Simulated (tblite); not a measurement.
# GFN2-xTB (ALPB chcl3, solution state reference) run of C3H8AlCl (SMILES [CH3][Al]([CH3])[CH2]Cl)

Aim: the vertical electron affinity of C3H8AlCl at GFN2-xTB (ALPB chcl3, solution state reference), from 2 runs. Input form: a Python script.

The calculation is run with tblite 0.8.0.

6 further runs of the same task are left out: 2 that didn't finish, 4 set aside as unsound or not needed.

**1. Starting point**

C3H8AlCl: 13 atoms, total charge 0, spin state singlet. As SMILES, `[CH3][Al]([CH3])[CH2]Cl`. Geometry: a rough force-field guess.

Bond lengths: C1–Al2 1.967 Å, Al2–C3 1.961 Å, Al2–C4 2.002 Å, C4–Cl5 1.779 Å, C1–H6 1.162 Å, C1–H7 1.062 Å, C1–H8 1.119 Å, C3–H9 1.069 Å, C3–H10 1.149 Å, C3–H11 1.128 Å, C4–H12 1.051 Å, C4–H13 1.198 Å. Some angles: C1–Al2–C3 118.1°, C1–Al2–C4 123.9°, C3–Al2–C4 117.9°, Al2–C4–Cl5 108.5°, Al2–C1–H6 108.1°, Al2–C1–H7 112.2°, Al2–C1–H8 107.1°, Al2–C3–H9 112.2°, Al2–C3–H10 110.1°, Al2–C3–H11 110.5°.

**2. Energy and one-electron properties at GFN2-xTB (ALPB chcl3, solution state reference)**

run.py reads:

```python
"""GFN2-xTB single point with population analysis"""
import json
import numpy as np
from tblite.interface import Calculator

symbols = ["C", "Al", "C", "C", "Cl", "H", "H", "H", "H", "H", "H", "H", "H"]
numbers = np.array([6, 13, 6, 6, 17, 1, 1, 1, 1, 1, 1, 1, 1])
positions = np.array([  # bohr
    [-3.033199, -1.439782, 1.593606],
    [0.007559, -0.096376, -0.068597],
    [3.188535, -1.951709, 0.345064],
    [0.059904, 3.070616, -2.136335],
    [-1.097175, 5.597369, -0.243208],
    [-3.858254, 0.133226, 2.884289],
    [-2.648073, -3.105576, 2.643349],
    [-4.490556, -1.725887, 0.088439],
    [3.971826, -2.528831, -1.424476],
    [4.662899, -0.695986, 1.328288],
    [2.908666, -3.638290, 1.616661],
    [1.873474, 3.468970, -2.843282],
    [-1.507057, 2.846683, -3.755642],
])

calculator = Calculator("GFN2-xTB", numbers, positions, charge=0, uhf=0)
calculator.add("alpb-solvation", "chcl3", "reference")
calculator.add("bond-orders")
calculator.add("molecular-multipoles")
sp = calculator.singlepoint()

thr = 0.3
print(f"Total energy: {sp.get('energy') * 2625.4996:.8f} kJ/mol")
eps = np.atleast_2d(sp.get("orbital-energies")) * 27.211386
occ = np.atleast_2d(sp.get("orbital-occupations"))
filled = occ.sum(axis=0) if eps.shape[0] == 1 else occ[0]
homo = np.nonzero(filled > 0.5)[0].max()
print("  MO   occupation   energy/eV")
for i in range(max(0, homo - 4), min(eps.shape[1], homo + 5)):
    print(f"{i + 1:4d} {filled[i]:10.4f} {eps[0, i]:12.4f}")
mu = sp.get("dipole") * 2.541746
print(f"Dipole moment: {np.linalg.norm(mu):.4f} D, components " + " ".join(f"{c:.4f}" for c in mu))
q = sp.get("charges")
print("atom     charge    atomic energy/Eh")
for i, (s, e) in enumerate(zip(symbols, sp.get("energies"))):
    print(f"{s:<2}{i + 1:<3} {q[i]:9.4f} {e:14.6f}")
bo = sp.get("bond-orders")
bo = bo[..., 0] if bo.ndim == 3 else bo
print("Wiberg-Mayer bond orders above {}:".format(thr))
for i in range(len(symbols)):
    for k in range(i):
        if bo[i, k] > thr:
            print(f"  {symbols[k]}{k + 1}-{symbols[i]}{i + 1}  {bo[i, k]:.3f}")
print("traceless quadrupole (xx xy yy xz yz zz, e bohr^2):", np.round(sp.get("quadrupole"), 4))
out = {k: np.asarray(sp.get(k)).tolist() for k in ("energy", "gradient", "charges", "dipole", "orbital-energies", "orbital-occupations", "bond-orders", "energies", "quadrupole")}
out.update(symbols=symbols, positions=(positions * 0.529177210903).tolist())
json.dump(out, open("results.json", "w"))
```

Started as:

```
$ python run.py
```

What it wrote:

```text
------------------------------------------------------------
  cycle        total energy    energy error   density error
------------------------------------------------------------
      1     -15.89520852159  -1.6045650E+01   3.3531906E-01
      2     -16.03755919904  -1.4235068E-01   3.6288990E-01
      3     -16.04545255094  -7.8933519E-03   3.2789110E-01
      4     -16.04915387102  -3.7013201E-03   5.1773190E-02
      5     -16.05813707632  -8.9832053E-03   2.2856934E-02
      6     -16.05853218354  -3.9510721E-04   1.0306170E-02
      7     -16.05870261759  -1.7043405E-04   5.6155150E-03
      8     -16.05872568607  -2.3068478E-05   2.2962925E-03
      9     -16.05872372797   1.9580943E-06   9.4208701E-04
     10     -16.05872905549  -5.3275208E-06   5.3244178E-04
     11     -16.05873019584  -1.1403435E-06   2.2955816E-04
     12     -16.05873027766  -8.1818555E-08   2.4992215E-04
     13     -16.05873039062  -1.1296234E-07   1.3641111E-04
     14     -16.05873047125  -8.0635061E-08   2.4464201E-05
     15     -16.05873047521  -3.9526853E-09   1.7465520E-05
------------------------------------------------------------

 total:                                   0.017 sec
Total energy: -42162.19043916 kJ/mol
  MO   occupation   energy/eV
  11     2.0000     -12.2324
  12     2.0000     -11.5296
  13     2.0000     -11.1581
  14     2.0000     -10.0628
  15     2.0000      -9.9918
  16     0.0000      -5.7319
  17     0.0000      -4.6803
  18     0.0000      -3.6755
  19     0.0000      -2.2270
Dipole moment: 2.7918 D, components 0.5269 -2.6478 -0.7111
atom     charge    atomic energy/Eh
C 1     -0.2136      -2.139688
Al2      0.2782      -1.163374
C 3     -0.2182      -2.143676
C 4     -0.0762      -2.073060
Cl5     -0.2551      -4.667784
H 6      0.0506      -0.486279
H 7      0.0748      -0.482947
H 8      0.0607      -0.484361
H 9      0.0614      -0.486654
H 10     0.0450      -0.488553
H 11     0.0509      -0.488691
H 12     0.0869      -0.475339
H 13     0.0548      -0.478325
Wiberg-Mayer bond orders above 0.3:
  C1-Al2  1.052
  Al2-C3  1.024
  Al2-C4  0.906
  C4-Cl5  0.907
  C1-H6  0.910
  C1-H7  0.926
  C1-H8  0.912
  C3-H9  0.927
  C3-H10  0.917
  C3-H11  0.926
  C4-H12  0.929
  C4-H13  0.917
traceless quadrupole (xx xy yy xz yz zz, e bohr^2): [ 2.2867  5.7475 -7.6801 -0.2953 -2.9316  5.3934]
```

Wall time 0.33 s (1 thread of AMD EPYC (Zen 3), shared host).

Atomic charges (e):

```
atom  Mulliken
  C1    -0.214
 Al2    +0.278
  C3    -0.218
  C4    -0.076
 Cl5    -0.255
  H6    +0.051
  H7    +0.075
  H8    +0.061
  H9    +0.061
 H10    +0.045
 H11    +0.051
 H12    +0.087
 H13    +0.055
```

**3. The doublet anion**

run.py reads:

```python
# GFN2-xTB single point with population analysis
import json
import numpy as np
from tblite.interface import Calculator

symbols = ["C", "Al", "C", "C", "Cl", "H", "H", "H", "H", "H", "H", "H", "H"]
numbers = np.array([6, 13, 6, 6, 17, 1, 1, 1, 1, 1, 1, 1, 1])
positions = np.array([  # bohr
    [-3.033199, -1.439782, 1.593606],
    [0.007559, -0.096376, -0.068597],
    [3.188535, -1.951709, 0.345064],
    [0.059904, 3.070616, -2.136335],
    [-1.097175, 5.597369, -0.243208],
    [-3.858254, 0.133226, 2.884289],
    [-2.648073, -3.105576, 2.643349],
    [-4.490556, -1.725887, 0.088439],
    [3.971826, -2.528831, -1.424476],
    [4.662899, -0.695986, 1.328288],
    [2.908666, -3.638290, 1.616661],
    [1.873474, 3.468970, -2.843282],
    [-1.507057, 2.846683, -3.755642],
])

calculator = Calculator("GFN2-xTB", numbers, positions, charge=-1, uhf=1)
calculator.add("alpb-solvation", "chcl3", "reference")
calculator.add("bond-orders")
calculator.add("molecular-multipoles")
wfn = calculator.singlepoint()

thr = 0.3
print(f"total energy: {wfn.get('energy') * 627.5095:.8f} kcal/mol")
eps = np.atleast_2d(wfn.get("orbital-energies")) * 27.211386
occ = np.atleast_2d(wfn.get("orbital-occupations"))
filled = occ.sum(axis=0) if eps.shape[0] == 1 else occ[0]
homo = np.nonzero(filled > 0.5)[0].max()
print("  MO   occupation   energy/eV")
for i in range(max(0, homo - 4), min(eps.shape[1], homo + 5)):
    print(f"{i + 1:4d} {filled[i]:10.4f} {eps[0, i]:12.4f}")
mu = wfn.get("dipole") * 2.541746
print(f"|mu|: {np.linalg.norm(mu):.4f} D, components " + " ".join(f"{c:.4f}" for c in mu))
q = wfn.get("charges")
print("atom     charge    atomic energy/Eh")
for i, (s, e) in enumerate(zip(symbols, wfn.get("energies"))):
    print(f"{s:<2}{i + 1:<3} {q[i]:9.4f} {e:14.6f}")
bo = wfn.get("bond-orders")
bo = bo[..., 0] if bo.ndim == 3 else bo
print("Bond orders above {}:".format(thr))
for i in range(len(symbols)):
    for k in range(i):
        if bo[i, k] > thr:
            print(f"  {symbols[k]}{k + 1}-{symbols[i]}{i + 1}  {bo[i, k]:.3f}")
print("traceless quadrupole (xx xy yy xz yz zz, e bohr^2):", np.round(wfn.get("quadrupole"), 4))
out = {k: np.asarray(wfn.get(k)).tolist() for k in ("energy", "gradient", "charges", "dipole", "orbital-energies", "orbital-occupations", "bond-orders", "energies", "quadrupole")}
out.update(symbols=symbols, positions=(positions * 0.529177210903).tolist())
json.dump(out, open("results.json", "w"))
```

Started as:

```
$ python run.py
```

What it wrote:

```text
------------------------------------------------------------
  cycle        total energy    energy error   density error
------------------------------------------------------------
      1     -16.14798208568  -1.6298424E+01   2.1121587E-01
      2     -16.06337215446   8.4609931E-02   2.8351631E-01
      3     -16.23800911088  -1.7463696E-01   1.8363135E-01
      4     -16.23768295051   3.2616038E-04   1.7366821E-01
      5     -16.19364042461   4.4042526E-02   1.3187538E-01
      6     -16.23529368390  -4.1653259E-02   5.0111663E-02
      7     -16.24152391335  -6.2302294E-03   1.3606352E-02
      8     -16.24196266419  -4.3875084E-04   5.9844699E-03
      9     -16.24201841298  -5.5748797E-05   4.6024262E-03
     10     -16.24208309549  -6.4682510E-05   5.9766128E-03
     11     -16.24212680590  -4.3710405E-05   1.6938050E-03
     12     -16.24212744326  -6.3736412E-07   3.0612814E-03
     13     -16.24213558257  -8.1393081E-06   1.1038132E-03
     14     -16.24213655610  -9.7352881E-07   7.9160159E-04
     15     -16.24213804198  -1.4858845E-06   1.7311310E-04
     16     -16.24213798777   5.4208801E-08   2.8293941E-04
     17     -16.24213816350  -1.7572480E-07   7.7749069E-05
     18     -16.24213816892  -5.4218248E-09   7.3290785E-05
     19     -16.24213817687  -7.9530302E-09   2.6593049E-05
     20     -16.24213817759  -7.1619155E-10   1.5369977E-05
------------------------------------------------------------

 total:                                   0.016 sec
total energy: -10192.09600675 kcal/mol
  MO   occupation   energy/eV
  12     2.0000     -10.0918
  13     2.0000      -9.9767
  14     2.0000      -8.4369
  15     2.0000      -8.2741
  16     1.0000      -4.2771
  17     0.0000      -3.2407
  18     0.0000      -2.3935
  19     0.0000      -0.0530
  20     0.0000       0.7402
|mu|: 4.5576 D, components 1.0450 -4.3497 -0.8718
atom     charge    atomic energy/Eh
C 1     -0.2054      -2.124438
Al2      0.1069      -1.097222
C 3     -0.2082      -2.127758
C 4     -0.0829      -2.066196
Cl5     -0.3571      -4.690535
H 6     -0.0378      -0.516846
H 7     -0.0172      -0.516711
H 8     -0.0285      -0.516227
H 9     -0.0227      -0.516632
H 10    -0.0456      -0.519455
H 11    -0.0481      -0.523402
H 12    -0.0097      -0.512804
H 13    -0.0438      -0.513912
Bond orders above 0.3:
  C1-C4  0.960
  Al2-Cl5  0.952
  Al2-H6  0.957
traceless quadrupole (xx xy yy xz yz zz, e bohr^2): [  5.1427  11.856  -13.8939   0.9295  -0.2539   8.7512]
```

Run time: 0.3 s. Hardware: 1 thread of AMD EPYC (Zen 3), shared host.

Atomic charges (e):

```
atom  Mulliken
  C1    -0.205
 Al2    +0.107
  C3    -0.208
  C4    -0.083
 Cl5    -0.357
  H6    -0.038
  H7    -0.017
  H8    -0.028
  H9    -0.023
 H10    -0.046
 H11    -0.048
 H12    -0.010
 H13    -0.044
```

**4. Results**

Level: GFN2-xTB (ALPB chcl3, solution state reference).

| quantity | value |
| --- | --- |
| singlet C3H8AlCl: total energy | -16.05873 Eh |
| singlet C3H8AlCl: dipole moment | 2.79 D |
| singlet C3H8AlCl: HOMO energy | -9.99 eV |
| singlet C3H8AlCl: LUMO energy | -5.73 eV |
| singlet C3H8AlCl: HOMO–LUMO gap | 4.26 eV |
| singlet C3H8AlCl: largest force on an atom | 3.172 eV/Å |
| doublet anion: total energy | -16.24214 Eh |
| doublet anion: HOMO energy (as the program lists it) | -4.28 eV |
| doublet anion: LUMO energy (as the program lists it) | -3.24 eV |
| doublet anion: largest force on an atom | 3.121 eV/Å |
| vertical electron affinity (to the doublet anion) | 4.991 eV |

What this shows: At fixed nuclei the extra electron is bound by 4.99 eV (115 kcal/mol). The largest force (singlet C3H8AlCl) is 3.17 eV/Å: the shape isn't a stationary point for this species at this level. A minimal valence basis can't be trusted even for the sign of an electron affinity. xTB total energies overstate such differences by several eV unless an empirical shift is taken off; none is applied here. Mulliken charges (singlet C3H8AlCl) run from -0.26 on Cl5 to +0.28 on Al2.
